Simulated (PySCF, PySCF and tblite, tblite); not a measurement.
# C₃H₇FSe₂: a path driven as rotation about a bond, and NMR exchange, part 2 of 2

PySCF and tblite. Atoms count from 0. Earlier steps stand in the parts before.

### Step 7. Shieldings, saddle of leg 1: CAM-B3LYP/pcSseg-1

The job: settings as JSON, then the geometry in Å.

```
{"job": {"kind": "nmr", "xc": "CAM-B3LYP", "basis": "pcSseg-1", "pop": false}, "charge": 0, "multiplicity": 1}
C     -2.281190     0.228155     0.281363
C     -0.773613     0.098928     0.193218
Se     0.014100     1.877082    -0.231854
Se     2.307260     1.377609    -0.498344
C      2.392177    -0.576981    -0.275013
F      1.809261    -1.229573    -1.311224
H     -2.563993     0.931030     1.062873
H     -2.692572     0.578130    -0.663220
H     -2.716071    -0.742814     0.511682
H     -0.357000    -0.230612     1.146693
H     -0.488872    -0.589280    -0.602725
H      3.454774    -0.832601    -0.261337
H      1.895740    -0.889074     0.647889
```

Output:

```text
coarse grid: 52808 points
cycle   1  E = -5021.0217877227  dE = -1.487e+00  |g| = 1.090e+00  |ddm| = 3.394e+00
cycle   2  E = -5021.0150848154  dE =  6.703e-03  |g| = 8.609e-01  |ddm| = 7.411e-01
cycle   3  E = -5021.0960477195  dE = -8.096e-02  |g| = 2.125e-01  |ddm| = 4.879e-01
cycle   4  E = -5021.1025332620  dE = -6.486e-03  |g| = 4.785e-02  |ddm| = 1.094e-01
cycle   5  E = -5021.1027526020  dE = -2.193e-04  |g| = 5.483e-03  |ddm| = 2.763e-02
cycle   6  E = -5021.1027598500  dE = -7.248e-06  |g| = 2.177e-03  |ddm| = 8.891e-03
final grid: 108984 points
cycle   7  E = -5021.1027049616  dE = -3.709e-07  |g| = 2.160e-03  |ddm| = 3.888e-03
cycle   8  E = -5021.1027049299  dE =  3.169e-08  |g| = 2.295e-03  |ddm| = 3.300e-03
cycle   9  E = -5021.1027057034  dE = -7.735e-07  |g| = 9.005e-05  |ddm| = 1.688e-03
cycle  10  E = -5021.1027057063  dE = -2.845e-09  |g| = 3.496e-05  |ddm| = 1.467e-04
cycle  11  E = -5021.1027057071  dE = -8.122e-10  |g| = 1.361e-05  |ddm| = 1.037e-04
converged SCF energy = -5021.1027057071

GIAO shielding tensors (ppm)
atom      isotropic    diamagn.    paramagn.     s11        s22        s33       span
  0 C      170.695     243.732     -73.037    159.533    164.283    188.268     28.735
  1 C      154.090     248.700     -94.610    125.602    164.512    172.156     46.553
  2 Se    1474.315    2996.530   -1522.215   1187.194   1259.282   1976.469    789.275
  3 Se    1400.942    2995.622   -1594.681   1090.154   1251.055   1861.616    771.462
  4 C       89.931     240.313    -150.382     30.830     89.294    149.669    118.839
  5 F      387.778     476.629     -88.851    330.259    367.231    465.845    135.586
  6 H       30.434      28.309       2.126     25.333     28.888     37.081     11.747
  7 H       30.389      28.488       1.901     25.359     29.014     36.794     11.435
  8 H       30.143      27.991       2.152     24.972     27.002     38.455     13.482
  9 H       28.606      31.920      -3.314     22.115     28.615     35.088     12.973
 10 H       28.609      32.079      -3.470     20.873     30.309     34.643     13.771
 11 H       25.795      26.352      -0.557     19.085     26.051     32.250     13.165
 12 H       25.474      29.487      -4.013     20.708     24.968     30.745     10.037
```

Wall time 36 s (1 thread of Arm Neoverse V2, shared host); peak memory 0.94 GiB.

Key values: HOMO -6.97 eV, LUMO -0.29 eV; dipole 2.38 D.

### Step 8. Shieldings, end: CAM-B3LYP/pcSseg-1

The job: settings as JSON, then the geometry in Å.

```
{"job": {"kind": "nmr", "xc": "CAM-B3LYP", "basis": "pcSseg-1", "pop": false}, "charge": 0, "multiplicity": 1}
C     -2.530694     0.322704     0.288777
C     -1.061551     0.153887     0.613984
Se     0.063973     1.216641    -0.654142
Se     2.109558     0.922333     0.324404
C      2.799119    -0.637166    -0.693941
F      3.320225    -0.239729    -1.877727
H     -2.820614     1.369226     0.359047
H     -2.745030    -0.026731    -0.719483
H     -3.131365    -0.252577     0.991072
H     -0.829286     0.516646     1.615517
H     -0.753542    -0.889127     0.527787
H      3.593958    -1.100521    -0.104562
H      1.982907    -1.335936    -0.896302
```

Output:

```text
coarse grid: 52808 points
cycle   1  E = -5021.0352193360  dE = -1.463e+00  |g| = 1.092e+00  |ddm| = 3.370e+00
cycle   2  E = -5021.0287203082  dE =  6.499e-03  |g| = 8.647e-01  |ddm| = 7.215e-01
cycle   3  E = -5021.1076561741  dE = -7.894e-02  |g| = 2.104e-01  |ddm| = 4.915e-01
cycle   4  E = -5021.1139413700  dE = -6.285e-03  |g| = 4.674e-02  |ddm| = 1.095e-01
cycle   5  E = -5021.1141524593  dE = -2.111e-04  |g| = 5.452e-03  |ddm| = 2.753e-02
cycle   6  E = -5021.1141593480  dE = -6.889e-06  |g| = 2.235e-03  |ddm| = 9.474e-03
final grid: 108984 points
cycle   7  E = -5021.1141268753  dE = -2.881e-07  |g| = 2.346e-03  |ddm| = 4.505e-03
cycle   8  E = -5021.1141267207  dE =  1.546e-07  |g| = 2.646e-03  |ddm| = 4.159e-03
cycle   9  E = -5021.1141277138  dE = -9.931e-07  |g| = 1.111e-04  |ddm| = 2.146e-03
cycle  10  E = -5021.1141277170  dE = -3.159e-09  |g| = 3.579e-05  |ddm| = 1.218e-04
cycle  11  E = -5021.1141277175  dE = -5.530e-10  |g| = 1.783e-05  |ddm| = 8.043e-05
converged SCF energy = -5021.1141277175

GIAO shielding tensors (ppm)
atom      isotropic    diamagn.    paramagn.     s11        s22        s33       span
  0 C      170.154     244.414     -74.260    157.318    165.258    187.887     30.569
  1 C      141.996     247.448    -105.452     95.220    155.336    175.431     80.210
  2 Se    1413.041    2998.020   -1584.979   1103.363   1184.373   1951.388    848.025
  3 Se    1267.419    2997.689   -1730.270    975.179   1174.403   1652.675    677.496
  4 C       79.830     242.461    -162.630     38.463     84.840    116.188     77.725
  5 F      389.494     469.098     -79.604    337.128    364.197    467.156    130.028
  6 H       30.402      28.349       2.054     25.485     29.076     36.646     11.161
  7 H       30.515      29.065       1.450     25.517     29.190     36.839     11.322
  8 H       30.221      27.260       2.960     25.145     26.977     38.540     13.396
  9 H       28.930      30.873      -1.943     22.838     29.271     34.680     11.842
 10 H       28.699      31.802      -3.103     22.577     29.254     34.268     11.691
 11 H       25.683      27.850      -2.167     19.759     26.082     31.208     11.450
 12 H       25.944      29.552      -3.608     19.430     27.839     30.564     11.134
```

It took 35 s on 1 thread of Arm Neoverse V2, shared host; peak memory 0.95 GiB.

In short: HOMO -7.94 eV, LUMO 0.04 eV; dipole 3.04 D.

### Step 9. Barriers, rates and exchange

The job: settings as JSON, then the geometry in Å.

```
{"job": {"smiles": "CC[Se][Se]CF", "charge": 0, "mult": 1, "motion": "rotation", "what": "dichalcogenide", "atoms": [2, 3], "drives": [{"terms": [["t", [1, 2, 3, 4], 1.0]], "by": 180, "n": 12}], "study": "path", "level": {"kind": "nmr", "xc": "CAM-B3LYP", "basis": "pcSseg-1"}, "fields": [100, 360, 500], "first": 1, "seed": 312, "kind": "path"}, "charge": 0, "multiplicity": 1}
C     -2.441758     0.287872     0.345771
C     -1.108086     0.040377    -0.326135
Se     0.189741     1.491416     0.122893
Se     1.943325     0.840526    -1.192931
C      2.820748    -0.466592     0.013724
F      2.105287    -1.619284     0.056527
H     -2.330134     0.310279     1.428274
H     -2.865958     1.237086     0.023166
H     -3.135372    -0.509521     0.085157
H     -0.662845    -0.898178     0.005174
H     -1.201138     0.034274    -1.412679
H      3.812449    -0.690847    -0.384746
H      2.869354    -0.056923     1.026063
```

Output:

```text
stationary points (kcal/mol above the start)
  n  kind          group   xTB      DFT    lowest mode
  0  minimum      C1       0.00     0.00      33.9
  1  saddle       C1       6.94     8.72     -63.2
  2  minimum      C1       1.20     1.83      26.8

GFN2-xTB energies: T/K, barrier G, reaction G (kcal/mol), k forward, k back (1/s)
 150.00     7.32     1.05       67.6   2.27e+03
 200.00     7.46     1.02   2.94e+04    3.8e+05
 250.00     7.61     0.99   1.16e+06   8.49e+06
 298.15     7.76     0.96   1.28e+07   6.47e+07
 350.00     7.92     0.93   8.23e+07   3.14e+08
 400.00     8.09     0.90   3.18e+08   9.91e+08
 500.00     8.43     0.85   2.16e+09   5.09e+09

CAM-B3LYP/pcSseg-1 + D3(BJ) energies: T/K, barrier G, reaction G (kcal/mol), k forward, k back (1/s)
 150.00     9.10     1.67       0.17       46.1
 200.00     9.24     1.64        331   2.05e+04
 250.00     9.39     1.61   3.21e+04   8.21e+05
 298.15     9.54     1.58    6.3e+05   9.12e+06
 350.00     9.71     1.55   6.33e+06   5.92e+07
 400.00     9.87     1.53   3.37e+07    2.3e+08
 500.00    10.21     1.48   3.59e+08   1.58e+09
```

Barriers by level (kcal/mol; entropies in cal/(mol K)). Zero-point and thermal terms come from xTB in every row. ΔG‡ leaves symmetry out; the rate counts one path; effective ΔG‡, where given, is the barrier that would give that rate by Eyring's equation alone:

```
                      level   ΔE‡  with zero-point   ΔH‡   ΔS‡  ΔG‡ (298 K)  ΔE of reaction  k at 298 K (1/s)  effective ΔG‡
                   GFN2-xTB  6.94             7.02  6.37  -4.6         7.76            1.20           1.3e+07           7.76
CAM-B3LYP/pcSseg-1 + D3(BJ)  8.72             8.80  8.16  -4.6         9.54            1.83           6.3e+05           9.54
```

Sites that the driver pairs across this motion, and where their lines would merge (no couplings; faster rotations or exchange between molecules can average them sooner):

```
  nucleus        sites: shielding (ppm)  proton frequency (MHz)  spread (Hz)  coalescence (K)  lines at 298 K
 $^{19}$F    F5: 392.8; F5 (end): 389.5                     500         1552        not given               –
$^{77}$Se    Se2: 1405; Se2 (end): 1413                     500          725        not given               –
$^{77}$Se    Se3: 1273; Se3 (end): 1267                     500          518        not given               –
 $^{13}$C      C4: 77.6; C4 (end): 79.8                     500          275        not given               –
  $^{1}$H    H9: 28.43; H9 (end): 28.93                     500          250        not given               –
 $^{13}$C    C1: 140.9; C1 (end): 142.0                     500          138        not given               –
  $^{1}$H  H10: 28.82; H10 (end): 28.70                     500           61        not given               –
  $^{1}$H  H12: 25.85; H12 (end): 25.94                     500           49        not given               –
```

A dash: the driver gave no coalescence for this row (it judged the minor form too scarce).

Rows that set an atom against itself at the end compare its shielding in the two forms.

### Step 10. Nudged elastic band

The job: settings as JSON, then the geometry in Å.

```
{"job": {"images": 3, "climb": false, "steps": 60, "xc": "GFN2-xTB", "basis": "xTB", "kind": "neb"}, "charge": 0, "multiplicity": 1}
C     -2.441758     0.287872     0.345771
C     -1.108086     0.040377    -0.326135
Se     0.189741     1.491416     0.122893
Se     1.943325     0.840526    -1.192931
C      2.820748    -0.466592     0.013724
F      2.105287    -1.619284     0.056527
H     -2.330134     0.310279     1.428274
H     -2.865958     1.237086     0.023166
H     -3.135372    -0.509521     0.085157
H     -0.662845    -0.898178     0.005174
H     -1.201138     0.034274    -1.412679
H      3.812449    -0.690847    -0.384746
H      2.869354    -0.056923     1.026063
```

Output:

```text
image   E - E0 / eV
  0       0.0000
  1       0.2606
  2       0.0522
```

This input is unsound on purpose: too few images.

The highest point is number 1, 6.0 kcal/mol above the first.

### Step 11. What came out

The summary covers parts 1 to 2.

| quantity | value |
| --- | --- |
| barrier (CAM-B3LYP/pcSseg-1 + D3(BJ)) | ΔE‡ 8.7, ΔG‡(298 K) 9.5 kcal/mol |
| barrier (GFN2-xTB) | ΔE‡ 6.9 kcal/mol |
| rate at 298 K | 6.3e+05 s⁻¹ |
| end of the path | 1.8 kcal/mol from the start |

**Reading.** DFT puts the top 8.7 kcal/mol above the start (xTB: 6.9); the rate from the DFT barrier is 6.3e+05 s⁻¹ at 298 K. An error of 1.4 kcal/mol changes that rate tenfold.
